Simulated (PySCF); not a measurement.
**C4H11NSi: runs on many settings**

Which settings matter for C4H11NSi (`CN[SiH]1CCC1`), and how do bad ones show?

Computed with PySCF 2.14.0, with density-fitted response routines of our own, on a single molecule, in the gas phase or a continuum. Atoms count from 0, in the outputs and in this text.

### 1 The starting structure

17 atoms, charge 0, multiplicity 1; geometry from: GFN2-xTB.

Bonds of the start (Å): C0–N1 1.44, N1–Si2 1.72, Si2–C3 1.91, C3–C4 1.54, C4–C5 1.54, C5–Si2 1.90, C0–H6 1.10, C0–H7 1.09, C0–H8 1.09, N1–H9 1.01, Si2–H10 1.47, C3–H11 1.09, C3–H12 1.09, C4–H13 1.09, C4–H14 1.09, C5–H15 1.09, C5–H16 1.09.

### 2 J couplings: PBE0/pcSseg-0

Job settings and geometry (Å):

```
{"job": {"kind": "j", "xc": "PBE0", "basis": "pcSseg-0", "scf": {"conv": 1e-11}}, "charge": 0, "multiplicity": 1}
C      2.687474    -0.217218     0.310016
N      1.536870     0.574501    -0.058349
Si     0.110755    -0.147692    -0.693297
C     -1.052357    -0.936122     0.595775
C     -2.179968     0.026520     0.173426
C     -1.383214     1.027068    -0.683701
H      3.292368    -0.511939    -0.554359
H      2.341176    -1.121024     0.805319
H      3.319681     0.342156     1.001127
H      1.810865     1.465742    -0.445871
H      0.269272    -0.947672    -1.920966
H     -1.317058    -1.985432     0.491974
H     -0.751635    -0.773669     1.628694
H     -2.695705     0.487057     1.015220
H     -2.920757    -0.492809    -0.432862
H     -1.218256     1.966794    -0.162761
H     -1.856511     1.255769    -1.633879
```

Level: PBE0/pcSseg-0 indirect spin-spin coupling, non-relativistic, gas phase.

The run is started by

```
$ OMP_NUM_THREADS=1 python probes_run.py task.json out
```

The driver reads the jobs from task.json and runs them one after another.

What it wrote:

```text
final grid: 126848 points
cycle   1  E = -502.0323021126  dE =  5.051e-01  |g| = 4.273e-01  |ddm| = 4.261e+00
cycle   2  E = -502.0131960493  dE =  1.911e-02  |g| = 5.167e-01  |ddm| = 1.436e+00
cycle   3  E = -502.0791648201  dE = -6.597e-02  |g| = 3.229e-02  |ddm| = 8.161e-01
cycle   4  E = -502.0793043569  dE = -1.395e-04  |g| = 2.163e-02  |ddm| = 8.168e-02
cycle   5  E = -502.0794111571  dE = -1.068e-04  |g| = 3.153e-03  |ddm| = 3.353e-02
cycle   6  E = -502.0794135545  dE = -2.397e-06  |g| = 8.961e-04  |ddm| = 7.076e-03
cycle   7  E = -502.0794137604  dE = -2.059e-07  |g| = 2.104e-04  |ddm| = 1.502e-03
cycle   8  E = -502.0794137726  dE = -1.217e-08  |g| = 3.238e-05  |ddm| = 3.440e-04
cycle   9  E = -502.0794137729  dE = -3.544e-10  |g| = 5.256e-06  |ddm| = 7.673e-05
cycle  10  E = -502.0794137730  dE = -1.296e-11  |g| = 2.004e-06  |ddm| = 1.807e-05
cycle  11  E = -502.0794137730  dE = -2.728e-12  |g| = 7.965e-07  |ddm| = 4.397e-06
converged SCF energy = -502.0794137730

Indirect spin-spin couplings (Hz)
  i      j    bonds     total        FC       PSO       DSO        SD
  0 C    1 N    1    -21.777   -20.806    -0.305    -0.093    -0.573
  0 C    2 Si   2      3.570     3.290     0.210     0.018     0.051
  0 C    3 C    3      0.650     0.678    -0.013    -0.015         -
  0 C    4 C    4     -0.315    -0.294     0.038    -0.060         -
  0 C    5 C    3      5.970     6.069    -0.027    -0.071         -
  0 C    6 H    1    138.822   136.867     1.154     0.801         -
  0 C    7 H    1    140.881   138.947     1.094     0.840         -
  0 C    8 H    1    148.845   146.991     1.073     0.781         -
  0 C    9 H    2     -4.656    -4.602     0.315    -0.368         -
  0 C   10 H    3      0.251     0.322     0.027    -0.097         -
  0 C   11 H    4     -0.206    -0.107     0.032    -0.132         -
  0 C   14 H    5     -0.157     0.016     0.092    -0.265         -
  0 C   15 H    4     -0.585    -0.435     0.054    -0.204         -
  1 N    2 Si   1     19.671    22.287    -2.869     0.050     0.203
  1 N    3 C    2     -5.525    -5.428    -0.026     0.007    -0.078
  1 N    4 C    3     -1.385    -1.439     0.025     0.023     0.006
  1 N    5 C    2     -2.939    -2.946     0.032     0.004    -0.029
  1 N    6 H    2      1.051     1.158    -0.203     0.070     0.026
  1 N    7 H    2      0.138     0.384    -0.259     0.023    -0.010
  1 N    8 H    2      0.380     0.579    -0.253     0.053     0.000
  1 N    9 H    1    -75.922   -72.371    -3.061    -0.521     0.030
  1 N   10 H    2     -2.064    -2.192    -0.004     0.123     0.009
  1 N   11 H    3     -1.203    -1.303    -0.026     0.124     0.002
  1 N   12 H    3     -1.008    -0.974     0.018    -0.043    -0.010
  1 N   13 H    4     -1.008    -1.073    -0.011     0.077    -0.001
  1 N   14 H    4     -0.168    -0.294    -0.022     0.147     0.001
  1 N   15 H    3     -1.375    -1.324    -0.011    -0.054     0.014
  1 N   16 H    3     -1.129    -1.223    -0.030     0.114     0.010
  2 Si   3 C    1    -90.091   -88.565    -0.300    -0.113    -1.112
  2 Si   4 C    2     26.981    26.619     0.261    -0.031     0.132
  2 Si   5 C    1    -85.579   -83.910    -0.265    -0.113    -1.291
  2 Si   6 H    3     -0.136    -0.296     0.085     0.082    -0.007
  2 Si   7 H    3     -3.880    -3.980     0.145    -0.079     0.034
  2 Si   8 H    3    -14.306   -14.413    -0.108     0.299    -0.083
  2 Si   9 H    2     -0.434    -1.376     0.751     0.238    -0.047
  2 Si  10 H    1   -266.219  -267.206     1.124    -0.450     0.314
  2 Si  11 H    2     11.898    12.229    -0.165     0.104    -0.271
  2 Si  12 H    2     13.761    14.179    -0.353     0.067    -0.131
  2 Si  13 H    3    -21.608   -22.112     0.138     0.270     0.096
  2 Si  14 H    3     -2.688    -3.073     0.183     0.126     0.076
  2 Si  15 H    2     12.678    13.041    -0.317     0.076    -0.122
  2 Si  16 H    2     12.366    12.729    -0.155     0.101    -0.309
  3 C    4 C    1     61.500    60.278     0.993     0.229         -
  3 C    5 C    2     -4.338    -4.273    -0.105     0.040         -
  3 C    6 H    4      0.154     0.287     0.068    -0.200         -
  3 C    8 H    4      0.381     0.493     0.055    -0.166         -
  3 C    9 H    3      4.471     4.783     0.115    -0.427         -
  3 C   10 H    2      8.503     8.638     0.060    -0.195         -
  3 C   11 H    1    136.825   134.127     1.744     0.954         -
  3 C   12 H    1    136.717   134.029     1.696     0.992         -
  3 C   13 H    2     -6.456    -6.659     0.336    -0.133         -
  3 C   14 H    2     -6.964    -7.190     0.312    -0.085         -
  3 C   15 H    3      0.759     0.931     0.034    -0.206         -
  3 C   16 H    3      8.083     8.391     0.076    -0.384         -
  4 C    5 C    1     62.124    60.874     1.021     0.229         -
  4 C    6 H    5     -0.216    -0.045     0.088    -0.259         -
  4 C    9 H    4     -0.420    -0.219     0.086    -0.288         -
  4 C   10 H    3     -0.258    -0.036     0.008    -0.231         -
  4 C   11 H    2     -6.446    -6.643     0.326    -0.129         -
  4 C   12 H    2     -8.100    -8.332     0.317    -0.084         -
  4 C   13 H    1    145.311   143.060     1.307     0.944         -
  4 C   14 H    1    136.782   134.426     1.390     0.966         -
  4 C   15 H    2     -8.054    -8.291     0.329    -0.092         -
  4 C   16 H    2     -6.597    -6.798     0.333    -0.132         -
  5 C    6 H    4     -0.461    -0.271     0.071    -0.261         -
  5 C    7 H    4     -0.272    -0.076     0.050    -0.246         -
  5 C    8 H    4      0.223     0.383     0.069    -0.229         -
  5 C    9 H    3      1.911     1.908    -0.017     0.020         -
  5 C   10 H    2      3.829     3.969     0.077    -0.216         -
  5 C   11 H    3      8.155     8.462     0.079    -0.385         -
  5 C   12 H    3      0.905     1.071     0.032    -0.199         -
  5 C   13 H    2     -6.470    -6.676     0.342    -0.136         -
  5 C   14 H    2     -6.991    -7.221     0.316    -0.086         -
  5 C   15 H    1    137.439   134.734     1.713     0.991         -
  5 C   16 H    1    135.833   133.114     1.763     0.956         -
  6 H    7 H    2    -12.607   -11.461     1.023    -2.168         -
  6 H    8 H    2    -11.504   -10.250     1.096    -2.350         -
  6 H    9 H    3     -0.022     0.527     0.323    -0.872         -
  6 H   10 H    4      0.793     0.591    -0.175     0.378         -
  6 H   11 H    5     -0.405     0.049     0.214    -0.669         -
  6 H   12 H    5     -0.550    -0.033     0.292    -0.809         -
  6 H   13 H    6     -0.633    -0.011     0.366    -0.988         -
  6 H   14 H    6     -0.616    -0.014     0.313    -0.914         -
  6 H   15 H    5     -0.554     0.069     0.304    -0.927         -
  6 H   16 H    5     -0.544     0.067     0.261    -0.873         -
  7 H    8 H    2    -13.996   -12.728     1.034    -2.302         -
  7 H    9 H    3      7.372     9.495     1.361    -3.483         -
  7 H   11 H    5      0.244     0.041    -0.162     0.365         -
  7 H   12 H    5      0.708     0.007    -0.468     1.169         -
  7 H   13 H    6     -0.348     0.011     0.202    -0.562         -
  7 H   14 H    6     -0.501    -0.005     0.264    -0.760         -
  7 H   15 H    5     -0.590    -0.014     0.233    -0.809         -
  7 H   16 H    5     -0.795     0.025     0.347    -1.167         -
  8 H    9 H    3      2.444     2.754     0.170    -0.480         -
  8 H   10 H    4     -1.166    -0.207     0.477    -1.436         -
  8 H   11 H    5     -0.589    -0.018     0.320    -0.891         -
  8 H   13 H    6     -0.370     0.035     0.232    -0.637         -
  8 H   14 H    6     -0.645    -0.006     0.377    -1.016         -
  8 H   15 H    5     -0.405    -0.074     0.149    -0.480         -
  8 H   16 H    5     -0.752    -0.057     0.360    -1.055         -
  9 H   10 H    3     -2.297    -1.158     0.293    -1.433         -
  9 H   11 H    4     -1.228     0.081     0.576    -1.886         -
  9 H   12 H    4     -1.175    -0.314     0.379    -1.239         -
  9 H   13 H    5     -0.567     0.041     0.322    -0.930         -
  9 H   14 H    5     -0.921     0.005     0.465    -1.390         -
  9 H   15 H    4      0.453    -0.058    -0.341     0.851         -
  9 H   16 H    4     -0.503    -0.138     0.130    -0.496         -
 10 H   11 H    3      1.005     1.074    -0.035    -0.034         -
 10 H   12 H    3      0.697     2.223     0.485    -2.011         -
 10 H   13 H    4     -0.480     0.753     0.578    -1.812         -
 10 H   15 H    3      0.861     2.425     0.489    -2.053         -
 10 H   16 H    3      1.674     1.774    -0.032    -0.068         -
 11 H   12 H    2    -14.543   -13.735     1.069    -1.877         -
 11 H   13 H    3      0.777     1.747     0.658    -1.628         -
 11 H   14 H    3      7.901     7.671    -0.167     0.397         -
 11 H   15 H    4     -2.222    -0.979     0.768    -2.011         -
 11 H   16 H    4      0.714     1.620     0.555    -1.461         -
 12 H   13 H    3      8.605     8.393    -0.166     0.378         -
 12 H   14 H    3      4.855     6.186     0.919    -2.251         -
 12 H   15 H    4     -0.197     0.053     0.112    -0.362         -
 12 H   16 H    4     -2.230    -0.987     0.769    -2.012         -
 13 H   14 H    2    -13.492   -12.536     1.063    -2.018         -
 13 H   15 H    3      8.573     8.373    -0.155     0.355         -
 13 H   16 H    3      0.787     1.775     0.673    -1.661         -
 14 H   15 H    3      4.750     6.085     0.922    -2.257         -
 14 H   16 H    3      8.040     7.805    -0.169     0.404         -
 15 H   16 H    2    -14.510   -13.685     1.087    -1.912         -
```

Wall time 12 s (1 thread of Arm Neoverse V1, shared host); peak memory 0.52 GiB.

This basis has no tight s functions, so the Fermi-contact terms are rough.

Couplings of 1 Hz or more over one to four bonds, nine at most for each number, with means over like pairs (isotopes 13C, 1H, 15N, 29Si):

```csv
pair,bonds,J (Hz),Fermi contact (Hz),dihedral (°)
Si2–H10,1,-266.2,-267.2,–
C4–H13,1,145.3,143.1,–
C0–H6,1,142.8,140.9,–
C3–H12,1,137.1,134.4,–
C4–H14,1,136.8,134.4,–
C3–H11,1,136.3,133.6,–
Si2–C3,1,-87.8,-86.2,–
N1–H9,1,-75.9,-72.4,–
C3–C4,1,61.8,60.6,–
Si2–C4,2,27.0,26.6,–
H11–H12,2,-14.5,-13.7,–
H13–H14,2,-13.5,-12.5,–
Si2–H12,2,13.2,13.6,–
H6–H7,2,-12.7,-11.5,–
Si2–H11,2,12.1,12.5,–
C4–H12,2,-8.1,-8.3,–
C3–H14,2,-7.0,-7.2,–
C4–H11,2,-6.5,-6.7,–
Si2–H13,3,-21.6,-22.1,–
H12–H13,3,8.6,8.4,-17
C3–H16,3,8.1,8.4,–
H11–H14,3,8.0,7.7,-17
Si2–H6,3,-6.1,-6.2,–
H12–H14,3,4.8,6.1,-139
C0–C3,3,3.3,3.4,–
H6–H9,3,3.3,4.3,–
C3–H9,3,3.2,3.3,–
H11–H15,4,-2.2,-1.0,–
N1–H13,4,-1.0,-1.1,–
```

Means hide unlike values in this fixed geometry: Si2–H6 from -14.3 to -0.1 Hz; C0–C3 from 0.7 to 6.0 Hz; H6–H9 from 0.0 to 7.4 Hz. They hold only if the pairs exchange fast.

The spin-dipole term was solved for some atoms only; pairs without it lack that part.

Quadrupole couplings from the field gradients of the same density:

```csv
atom,isotope,eQq/h (MHz),η
N1,14N,-5.761,0.26
```

### 3 TDDFT and polarisability: B97-D/def2-SVPD

The job, as its differences from that of step 2:

```diff
@@ -1,2 +1,2 @@
-{"job": {"kind": "j", "xc": "PBE0", "basis": "pcSseg-0", "scf": {"conv": 1e-11}}, "charge": 0, "multiplicity": 1}
+{"job": {"kind": "uv", "xc": "B97-D", "basis": "def2-SVPD", "nstates": 12, "ntriplets": 2, "tda": true, "scf": {"aux": "def2-universal-jfit", "max_cycle": 93}}, "charge": 2, "multiplicity": 1}
 C      2.687474    -0.217218     0.310016
```

Level: TDA B97-D/def2-SVPD, vertical, gas phase, core orbitals frozen in the response.

What it wrote:

```text
final grid: 126848 points
cycle   1  E = -501.7544794737  dE =  1.361e+00  |g| = 8.245e-01  |ddm| = 6.161e+00
cycle   2  E = -498.7258910809  dE =  3.029e+00  |g| = 3.246e+00  |ddm| = 4.676e+00
cycle   3  E = -501.5719897158  dE = -2.846e+00  |g| = 1.083e+00  |ddm| = 3.499e+00
cycle   4  E = -501.6655752016  dE = -9.359e-02  |g| = 8.857e-01  |ddm| = 3.098e+00
cycle   5  E = -501.8919285489  dE = -2.264e-01  |g| = 5.379e-01  |ddm| = 2.715e+00
cycle   6  E = -501.9245488542  dE = -3.262e-02  |g| = 4.973e-01  |ddm| = 1.924e+00
cycle   7  E = -501.9314641522  dE = -6.915e-03  |g| = 4.964e-01  |ddm| = 1.992e+00
cycle   8  E = -502.0318221365  dE = -1.004e-01  |g| = 1.505e-01  |ddm| = 1.700e+00
cycle   9  E = -502.0268254368  dE =  4.997e-03  |g| = 1.698e-01  |ddm| = 7.746e-01
cycle  10  E = -502.0347050216  dE = -7.880e-03  |g| = 1.125e-01  |ddm| = 4.878e-01
[... 73 cycles left out ...]
cycle  84  E = -502.0016001090  dE = -2.765e-02  |g| = 2.700e-01  |ddm| = 3.785e-01
cycle  85  E = -502.0091046340  dE = -7.505e-03  |g| = 2.414e-01  |ddm| = 2.467e-01
cycle  86  E = -501.9950865310  dE =  1.402e-02  |g| = 2.951e-01  |ddm| = 3.142e-01
cycle  87  E = -502.0291221191  dE = -3.404e-02  |g| = 1.474e-01  |ddm| = 1.161e+00
cycle  88  E = -501.7505321581  dE =  2.786e-01  |g| = 7.386e-01  |ddm| = 2.239e+00
cycle  89  E = -502.0278408486  dE = -2.773e-01  |g| = 1.613e-01  |ddm| = 1.576e+00
cycle  90  E = -502.0272572687  dE =  5.836e-04  |g| = 1.872e-01  |ddm| = 6.366e-01
cycle  91  E = -502.0368137206  dE = -9.556e-03  |g| = 7.910e-02  |ddm| = 4.360e-01
cycle  92  E = -502.0387964103  dE = -1.983e-03  |g| = 5.982e-02  |ddm| = 4.125e-01
cycle  93  E = -502.0345486114  dE =  4.248e-03  |g| = 1.075e-01  |ddm| = 3.544e-01
SCF not converged, last energy = -502.0345486114
```

It took 2.5 min on 1 thread of Arm Neoverse V1, shared host; peak memory 0.49 GiB.

Diagnosis: After 93 cycles the gradient is still 1.1e-01. Besides, the charge was set to +2 in this input. The remedy is to restore the charge. Numbers printed on the way are no properties of the molecule.

### 4 Shielding tensors: CAM-B3LYP/aug-cc-pVDZ

The job, as its differences from that of step 3:

```diff
@@ -1,4 +1,4 @@
-{"job": {"kind": "uv", "xc": "B97-D", "basis": "def2-SVPD", "nstates": 12, "ntriplets": 2, "tda": true, "scf": {"aux": "def2-universal-jfit", "max_cycle": 93}}, "charge": 2, "multiplicity": 1}
+{"job": {"kind": "nmr", "xc": "CAM-B3LYP", "basis": "aug-cc-pVDZ", "pop": false, "scf": {"max_cycle": 51}}, "charge": 0, "multiplicity": 1}
 C      2.687474    -0.217218     0.310016
-N      1.536870     0.574501    -0.058349
+N      0.386266     1.366220    -0.426714
 Si     0.110755    -0.147692    -0.693297
```

Level: GIAO CAM-B3LYP/aug-cc-pVDZ NMR shielding, non-relativistic, gas phase.

What it wrote:

```text
final grid: 126848 points
cycle   1  E = -502.8077047603  dE =  7.723e-01  |g| = 4.775e-01  |ddm| = 1.222e+01
cycle   2  E = -502.7791039316  dE =  2.860e-02  |g| = 6.213e-01  |ddm| = 2.442e+00
cycle   3  E = -502.8700143194  dE = -9.091e-02  |g| = 1.045e-01  |ddm| = 1.218e+00
cycle   4  E = -502.8723041944  dE = -2.290e-03  |g| = 5.427e-02  |ddm| = 3.026e-01
cycle   5  E = -502.8731004126  dE = -7.962e-04  |g| = 1.580e-02  |ddm| = 1.435e-01
cycle   6  E = -502.8731720866  dE = -7.167e-05  |g| = 5.026e-03  |ddm| = 4.260e-02
cycle   7  E = -502.8731869328  dE = -1.485e-05  |g| = 2.148e-03  |ddm| = 2.459e-02
cycle   8  E = -502.8731899284  dE = -2.996e-06  |g| = 7.031e-04  |ddm| = 1.226e-02
cycle   9  E = -502.8731903740  dE = -4.456e-07  |g| = 2.507e-04  |ddm| = 4.754e-03
cycle  10  E = -502.8731904369  dE = -6.298e-08  |g| = 9.653e-05  |ddm| = 1.710e-03
cycle  11  E = -502.8731904468  dE = -9.857e-09  |g| = 4.331e-05  |ddm| = 5.878e-04
cycle  12  E = -502.8731904492  dE = -2.369e-09  |g| = 1.591e-05  |ddm| = 2.826e-04
cycle  13  E = -502.8731904497  dE = -5.386e-10  |g| = 8.830e-06  |ddm| = 1.584e-04
converged SCF energy = -502.8731904497

GIAO shielding tensors (ppm)
atom      isotropic    diamagn.    paramagn.     s11        s22        s33       span
  0 C      134.662     177.030     -42.368     69.580    130.137    204.270    134.690
  1 N       38.781     306.724    -267.944   -205.283     95.627    225.998    431.281
  2 Si     448.576     884.692    -436.115    373.846    443.435    528.448    154.602
  3 C      170.922     192.183     -21.261    148.590    174.538    189.638     41.047
  4 C      190.747     195.933      -5.186    170.746    188.709    212.786     42.040
  5 C      146.269     201.795     -55.526     62.205    173.667    202.934    140.729
  6 H       29.490      28.093       1.397     26.408     28.263     33.799      7.391
  7 H       29.851      26.261       3.591     28.317     30.077     31.160      2.843
  8 H       29.436      29.673      -0.237     26.232     27.373     34.704      8.473
  9 H       17.273      11.494       5.780      7.935     16.346     27.539     19.604
 10 H       24.830      21.544       3.286     21.415     22.980     30.096      8.681
 11 H       30.384      30.943      -0.559     26.324     28.527     36.302      9.978
 12 H       30.023      25.943       4.081     26.515     28.103     35.451      8.936
 13 H       30.098      28.601       1.497     25.833     27.162     37.298     11.465
 14 H       30.555      29.772       0.783     26.261     27.751     37.654     11.393
 15 H       27.440      21.051       6.389     21.272     29.613     31.437     10.165
 16 H       29.110      34.729      -5.619     22.617     29.198     35.513     12.896
```

It took 49 s on 1 thread of Arm Neoverse V1, shared host; peak memory 1.1 GiB.

A normal end doesn't make this result sound: one atom of the first bond was moved so that the bond is 2.0 times as long.

[end of part 1 of 2]
